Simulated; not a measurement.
# NaNb: what a guessed cell relaxes into, part 4 of 4

Where does this trial cell of NaNb go when cell and atoms are let free?

DFT PBE, scalar-relativistic, plane waves, PAW.

## Step 7: Changing settings: mp_grid.grid [7, 7, 7], occupations.method cold, occupations.width 0.005, dr2_threshold 1.0e-05

The input, input.yaml:

```yaml
crystal:
  lattice:
    - [0.0, 3.5454056496, 3.5454056496]
    - [3.5454056496, 0.0, 3.5454056496]
    - [3.5454056496, 3.5454056496, 0.0]
  atoms:
    - { symbol: Na, position: [0.25, 0.25, 0.25], spin: 0.17 }
    - { symbol: Nb, position: [0.0, 0.0, 0.0], spin: 3.21 }
basis:
  ecutwfc: 420
kpoints:
  mp_grid: { grid: [7, 7, 7] }
hamiltonian:
  xc: pbe
scf:
  occupations: { method: cold, width: 0.005 }
  convergence: { dr2_threshold: 1.0e-05 }
output:
  forces: true
  eigenvalues: true
  stress: true
magnetization:
  spin_polarized: true
```

Run with:

```console
$ dft run input.yaml --threads 1 --pin off --max-ram 2560MiB --backend cpu --events-out ev --progress --plain --runs-dir out
```

Output:

```text
Warning: scf.convergence.dr2_threshold = 1e-5 eV is looser than this run's default, which is 1e-7 eV or tighter. The error in the forces grows as the threshold's square root, so leave the key out unless less accurate forces are enough
Warning: output.stress: scf.convergence.dr2_threshold = 1e-5 eV is looser than the 2e-10 eV advised for a printed stress (1e-10 eV for each atom of the cell: 2). What an SCF threshold leaves in a stress goes as its square root, and in the free energy as the threshold itself, and one threshold admits the most on a small cell: of the crystals measured, under no hybrid functional and no lock of the moments, on runs that ended without the residual-converged pass, on stresses that held no estimate of that error, the worst erred by over 100 MPa in a component at 1e-7 eV an atom and by under 5 at 1e-10. Set scf.convergence.dr2_threshold to 2e-10 eV or tighter. The threshold is an SCF's pass mark: one that does not reach it within its budget of iterations ends unconverged, or closes short of it on a stop that the run arms, and scf.convergence.dr2_threshold's page says what that costs each kind of run
Warning: RAYON_NUM_THREADS=1 ignored (pool sized by the plan → 1); use --threads N
Engine: dft, aarch64-unknown-linux-gnu
Pseudopotentials: kind: paw
Pseudopotential: Na, paw, valence charge 9, recommended cutoff 420 eV (normal), Na.paw
Pseudopotential: Nb, paw, valence charge 13, recommended cutoff 420 eV (normal), Nb.paw
Functional definition: PBE
  parameter kappa = 0.804
  parameter beta = 0.06672455060314922
  exchange = pbe_x(kappa = kappa, mu = beta*pi^2/3)
  correlation = pbe_c(beta = beta)
Crystal: 2 atoms, lattice volume = 89.131 Å³
Basis set: ecut = 420 eV, 1807 PW (Γ), exchange–correlation on 72×72×72 points (8 copies of the dense FFT grid, shifted against one another)
Bands: 17, of which v1, the nominal top of the filled ones, is band 11 counted from 1 (10 counted from 0)
Symmetry: 24 space group operations
Space group: F-43m (ITA 216), of the structure as read, at distance tolerance 4.5e-5 Å
Magnetic group: BNS 216.74 (UNI 1576), of the structure as read, at distance tolerance 4.5e-5 Å
k-points: 20 of 343 (time reversal used)
Non-local potential: Na, projectors of the file, l = 0: 3, l = 1: 2, l = 2: 1
Non-local potential: Nb, projectors of the file, l = 0: 3, l = 1: 2, l = 2: 2, l = 3: 1
PAW form: soft (Blöchl's): semilocal exchange-correlation on the pseudo side does not see the compensation charge
PAW one-centre angular grid: Na, 110 points (default); XC on 64 Gauss nodes
PAW one-centre angular grid: Nb, 590 points (default); XC on 64 Gauss nodes
Initial density: superposition of atomic densities (chi_scale 0.1, normalization cell)
Starting moments: Σ|m| = 3.38 μB on 2 of 2 sites
Initial wavefunctions: pseudopotential atomic-orbital guess
Functional: x = pbe(κ = 0.804, μ = 0.2195149727645171), c = pbe(β = 0.06672455060314922)
iter 1 solved again at ethr=8.30e-4 eV; its pass at ethr=3.10e-3 eV (dr2=1.83e-1 eV) is discarded
SCF iter   1: F=—  HF=-6032.804555 eV  |F-HF|=—  |Δ(HF+E_count)|=         —  Δρ=1.05e-2 (↑6.08e-3 ↓1.05e-2)  dr2=1.83e-1  dr2_m=3.98e-2  M=4.140 μB ∫|m|=4.140 μB  β_m=0.30  ethr=8.30e-4  ⟨swp⟩=1.0  Hψ=3983  notcnv=0
Mixer restart at iter 1: flushing history
preconditioner: auto → none  [insulator: Δε(μ)=0.022 eV  Ē_g=3.046 eV  σ=0.005 eV  W_gap=0.51  n_scr=14 (ndim 8)  ℏωp=9.6 eV  f_vac=0.008  D(μ)=32.50/eV (n_scr^D=868)  ε∞_Penn≈11.0]
SCF iter   2: F=—  HF=-6032.812095 eV  |F-HF|=—  |Δ(HF+E_count)|=   7.54e-3  Δρ=7.45e-3 (↑6.71e-3 ↓7.45e-3)  dr2=9.37e-3  dr2_m=3.85e-2  M=4.210 μB ∫|m|=4.210 μB  β_m=0.36  ethr=8.30e-4  ⟨swp⟩=2.0  Hψ=1030  notcnv=0
SCF iter   3: F=—  HF=-6032.822587 eV  |F-HF|=—  |Δ(HF+E_count)|=   1.05e-2  Δρ=5.98e-3 (↑5.98e-3 ↓5.00e-3)  dr2=5.41e-3  dr2_m=2.37e-2  M=4.348 μB ∫|m|=4.348 μB  β_m=0.68  ethr=4.26e-5  ⟨swp⟩=2.4  Hψ=1318  notcnv=0  defer=1
SCF iter   4: F=—  HF=-6032.838486 eV  |F-HF|=—  |Δ(HF+E_count)|=   1.59e-2  Δρ=1.83e-3 (↑1.57e-3 ↓1.83e-3)  dr2=2.01e-3  dr2_m=1.69e-3  M=4.490 μB ∫|m|=4.490 μB  β_m=0.66  ethr=2.46e-5  ⟨swp⟩=3.4  Hψ=1502  notcnv=0  defer=1
SCF iter   5: F=—  HF=-6032.839162 eV  |F-HF|=—  |Δ(HF+E_count)|=   6.75e-4  Δρ=7.58e-4 (↑7.58e-4 ↓5.42e-4)  dr2=1.89e-3  dr2_m=9.75e-5  M=4.490 μB ∫|m|=4.490 μB  β_m=0.83  ethr=9.12e-6  ⟨swp⟩=2.6  Hψ=1312  notcnv=0  defer=5
SCF iter   6: F=—  HF=-6032.839957 eV  |F-HF|=—  |Δ(HF+E_count)|=   7.96e-4  Δρ=2.55e-4 (↑2.55e-4 ↓1.78e-4)  dr2=1.01e-4  dr2_m=6.61e-6  M=4.490 μB ∫|m|=4.490 μB  β_m=0.76  ethr=8.57e-6  ⟨swp⟩=2.0  Hψ=1035  notcnv=0  defer=5
SCF iter   7: F=—  HF=-6032.839958 eV  |F-HF|=—  |Δ(HF+E_count)|=   8.19e-7  Δρ=2.17e-4 (↑2.17e-4 ↓1.04e-4)  dr2=5.62e-5  dr2_m=1.79e-5  M=4.490 μB ∫|m|=4.490 μB  β_m=0.88  ethr=4.60e-7  ⟨swp⟩=2.0  Hψ=1323  notcnv=0  defer=5
SCF iter   8: F=—  HF=-6032.839909 eV  |F-HF|=—  |Δ(HF+E_count)|=         —  Δρ=1.92e-4 (↑1.92e-4 ↓5.25e-5)  dr2=5.88e-5  dr2_m=9.66e-6  M=4.490 μB ∫|m|=4.490 μB  β_m=0.88  ethr=2.55e-7  ⟨swp⟩=2.0  Hψ=896  notcnv=0  defer=5
Mixer restart at iter 8: flushing history
iteration 8: the input's own smearing fills from here on; a Gaussian of 0.005 eV has filled iterations ahead of it
SCF iter   9: F=—  HF=-6032.839993 eV  |F-HF|=—  |Δ(HF+E_count)|=   8.47e-5  S|Δr|=    0.00e0  Δρ=4.86e-4 (↑4.86e-4 ↓5.09e-5)  dr2=4.91e-4  dr2_m=4.28e-5  M=4.490 μB ∫|m|=4.490 μB  β_m=0.56  ethr=2.55e-7  ⟨swp⟩=2.0  Hψ=1350  notcnv=0  defer=5  recentre
SCF iter  10: F=—  HF=-6032.839903 eV  |F-HF|=—  |Δ(HF+E_count)|=   9.02e-5  S|Δr|=    0.00e0  Δρ=6.01e-5 (↑6.01e-5 ↓2.06e-5)  dr2=5.23e-6  dr2_m=1.05e-6  M=4.490 μB ∫|m|=4.490 μB  β_m=0.68  ethr=4.55e-8  ⟨swp⟩=2.6  Hψ=2407  notcnv=0
SCF iter  11: F=-6032.839903 eV  HF=-6032.839903 eV  |F-HF|=2.95e-8  |Δ(HF+E_count)|=   1.18e-7  S|Δr|=    0.00e0  Δρ=7.05e-6 (↑7.05e-6 ↓3.38e-6)  dr2=1.66e-8  dr2_m=1.74e-8  M=4.490 μB ∫|m|=4.490 μB  ethr=2.38e-8  ⟨swp⟩=4.0  Hψ=2430  notcnv=0
SCF 1 converged in 11 iterations: F = -6032.839903 eV  dr2 = 1.66e-8
Initial density: read from a saved state, or passed on in memory by an earlier SCF of this step, an earlier step, the calling program or the single point that the run made first
Starting moments: Σ|m| = 3.38 μB on 2 of 2 sites; this step starts from the density that it was given
Initial wavefunctions: those read from a saved state, or passed on in memory by an earlier step or the calling program
iter 1 solved again at ethr=1.14e-8 eV; its pass at ethr=3.10e-3 eV (dr2=2.52e-6 eV) is discarded
SCF iter   1: F=—  HF=-6032.839950 eV  |F-HF|=—  |Δ(HF+E_count)|=         —  Δρ=4.46e-5 (↑4.46e-5 ↓3.38e-6)  dr2=2.52e-6  dr2_m=4.16e-7  M=4.490 μB ∫|m|=4.490 μB  β_m=0.30  ethr=1.14e-8  ⟨swp⟩=1.0  Hψ=3179  notcnv=0
preconditioner: auto → none  [insulator: Δε(μ)=0.022 eV  Ē_g=3.227 eV  σ=0.004 eV  W_gap=0.54  n_scr=14 (ndim 8)  ℏωp=9.6 eV  f_vac=0.015  D(μ)=14.18/eV (n_scr^D=258)  ε∞_Penn≈9.9]
SCF iter   2: F=-6032.839950 eV  HF=-6032.839950 eV  |F-HF|=3.09e-8  |Δ(HF+E_count)|=   3.08e-7  Δρ=1.53e-5 (↑1.53e-5 ↓4.09e-6)  dr2=1.91e-7  dr2_m=4.48e-8  M=4.490 μB ∫|m|=4.490 μB  ethr=1.14e-8  ⟨swp⟩=2.0  Hψ=1259  notcnv=0
SCF 2 converged in 2 iterations: F = -6032.839950 eV  dr2 = 1.91e-7
Symmetry: 8 space group operations
k-points: 40 of 343 (time reversal used)
iter 1 solved again at ethr=8.74e-10 eV; its pass at ethr=4.55e-6 eV (dr2=1.92e-7 eV) is discarded
SCF iter   1: F=—  HF=-6032.839950 eV  |F-HF|=—  |Δ(HF+E_count)|=         —  Δρ=1.53e-5 (↑1.53e-5 ↓4.17e-6)  dr2=1.94e-7  dr2_m=4.44e-8  M=4.490 μB ∫|m|=4.490 μB  ethr=8.74e-10  ⟨swp⟩=1.0  Hψ=8172  notcnv=0
preconditioner: auto → none  [insulator: Δε(μ)=0.022 eV  Ē_g=3.227 eV  σ=0.004 eV  W_gap=0.53  n_scr=14 (ndim 8)  ℏωp=9.6 eV  f_vac=0.015  D(μ)=13.88/eV (n_scr^D=228)  ε∞_Penn≈9.9]
SCF iter   2: F=—  HF=-6032.840345 eV  |F-HF|=—  |Δ(HF+E_count)|=   3.96e-4  Δρ=7.86e-4 (↑7.86e-4 ↓3.72e-4)  dr2=8.81e-4  dr2_m=4.84e-5  M=4.490 μB ∫|m|=4.490 μB  ethr=4.55e-6  ⟨swp⟩=1.0  Hψ=7634  notcnv=0
preconditioner: auto → Kerker (q_TF=auto, 2.161 Å⁻¹)  [metal: Δε(μ)=0.003 eV  Ē_g=3.225 eV  σ=0.004 eV  W_gap=0.46  n_scr=14 (ndim 8)  ℏωp=9.6 eV  f_vac=0.015  D(μ)=11.32/eV (n_scr^D=168)]
spin=Collinear: Kerker preconditioning applied to the charge; magnetization (m = ρ↑ − ρ↓) channel mixes plain (no charge-response kernel on spin).
SCF iter   3: F=—  HF=-6032.840192 eV  |F-HF|=—  |Δ(HF+E_count)|=   1.53e-4  Δρ=6.55e-5 (↑6.55e-5 ↓3.07e-5)  dr2=5.21e-6  dr2_m=9.46e-7  M=4.490 μB ∫|m|=4.490 μB  ethr=4.55e-8  ⟨swp⟩=2.0  Hψ=4185  notcnv=0
an SCF along what the orbitals of the run's state read of its open shells (or to have them read: on a GPU, or by another smearing), with 16 of the crystal's symmetry operations given up (40 k-points in place of 20), reached no lower state that the run goes on to. This is no proof of a minimum
this state was not tested for a lower state beside it, because cold or Methfessel-Paxton smearing, or corrected tetrahedra, fill the levels in a way that the test cannot read (fill_not_monotonic; see scf.lower_state_search)
SCF converged after 11 iterations
Magnetization: 4.4898 μB (13.2449 up, 8.7551 down)
Absolute magnetization: 4.4899 μB (∫|ρ↑−ρ↓|, with the PAW one-centre terms)
Spin contamination: 0.0114 ħ² per cell (⟨S²⟩ above its minimum at these occupations)
Per-site moments (μB) at R_I (Å): [(0.15257856859104657, 1.266544685700719), (2.9210193820022483, 1.266544685700719)]
Free energy (F): -6032.839903 eV
Harris-Foulkes:  -6032.839903 eV  (|F-HF|=2.95e-8)
Internal energy: -6032.839897 eV  (E = F + TS)
E sigma→0 (E₀):  -6032.839901 eV
Entropy (-TS):   -0.000007 eV (-0.003 meV/atom)
Fermi energy:    2.859512 eV
--- Per-component energies (eV) ---
  E_band       = -482.947569
  E_kinetic    = 512.130265
  E_local      = -2938.084289  (includes V_loc(G=0)·N_el)
  E_nonlocal   = 242.166903
  E_hartree    = 1053.526828
  E_xc         = -209.502465
  E_vxc        = -256.410369  (∫ρ·V_xc dr)
  E_paw        = -3338.702187  (= ΣΔE_a)
  E_vpaw       = -149.802871  (= ΣTr[D̂ρ^β])
  E_aug_tail   = -0.000027  (compensation charges beyond the density's cutoff)
  E_ewald      = -1354.374924
  E_smearing   = -0.000007  (= −TS)
  E_closure    = 0.000000  (closes the sum)
  Σ components = -6032.839903   (vs F -6032.839903, Δ=0.00e0)
--- Forces (eV/Å), atoms counted from 1 ---
  atom   1  Na     0.00000000    -0.00000000    -0.00000000
  atom   2  Nb    -0.00000000     0.00000000    -0.00000000
  max |Σ_I F_I| component: 1.39e-17 eV/Å
--- Stress (GPa, compression-positive) ---
       -0.064591       0.000000       0.000000
        0.000000      -0.064591       0.000000
       -0.000000       0.000000      -0.064591
  P = ⅓ Tr σ = -0.0646 GPa (-0.646 kbar)
--- Band table (eV; the first three rows and the last of 40) ---
  k-point 0 ↑: bands = ["-52.3852", "-49.4931", "-28.6299", "-28.6299", "-28.6299", "-21.4236", "-21.4236", "-21.4236", "-0.5968", "2.3151", "2.3151", "2.3151", "2.6994", "2.6994", "8.1201", "8.1201", "8.1201"]
  k-point 1 ↑: bands = ["-52.3851", "-49.4932", "-28.6304", "-28.6300", "-28.6300", "-21.4238", "-21.4235", "-21.4235", "-0.4018", "2.2731", "2.3557", "2.3557", "2.6889", "2.6889", "6.8176", "7.9833", "7.9833"]
  k-point 2 ↑: bands = ["-52.3851", "-49.4932", "-28.6313", "-28.6303", "-28.6303", "-21.4242", "-21.4234", "-21.4234", "0.1453", "2.2057", "2.3897", "2.3897", "2.7404", "2.7404", "4.9309", "7.6248", "7.6248"]
  k-point 19 ↓: bands = ["-50.5714", "-49.4448", "-26.5531", "-26.5523", "-26.5519", "-21.3783", "-21.3766", "-21.3763", "3.3888", "3.6660", "3.9610", "4.4583", "5.1331", "5.2121", "5.8364", "6.1457", "7.1323"]
```

Run time: 24 s. Hardware: 1 thread of Arm Neoverse V2, shared host; peak memory 0.55 GiB.

```csv
run,ending,energy change,pressure (GPa),gap (eV),abs. moment (μB),force (eV/Å),cycles,time
step 6,converged,0,0.0,0.00,4.49,0.00,-,59 s
variant,converged,+4.3 meV/atom (σ→0),-0.1,0.00,4.49,0.00,11,24 s
```

Changing the k-point mesh, smearing and convergence setting moves the energy by +4.3 meV/atom (σ→0 values). More than one kind of setting changed, and this run alone doesn't tell their shares apart. The variant is not converged in its settings.

## Step 8: Results

The summary covers parts 1 to 4. Changes of volume or cell count from the first structure of part 1.

```
                              quantity                                                                      value
symmetry at the end (tolerance 0.05 Å)                                                space group F-43m (No. 216)
                     conventional cell  a = 7.091 Å, b = 7.091 Å, c = 7.091 Å, α = 90.00°, β = 90.00°, γ = 90.00°
                                volume                                                              44.57 Å³/atom
              energy over the elements                                                              +2.93 eV/atom
                       gap on the mesh                                                               none (metal)
                          total moment                                                               4.49 μB/cell
```

In words: The space group F-43m (No. 216) is kept, and the volume per atom grows by 134.9 % from the first guess. The formation energy is positive, so the separate elements lie lower. No finished test with a distortion of lower symmetry is shown, so the end may be a saddle point. Other magnetic orders were not searched.
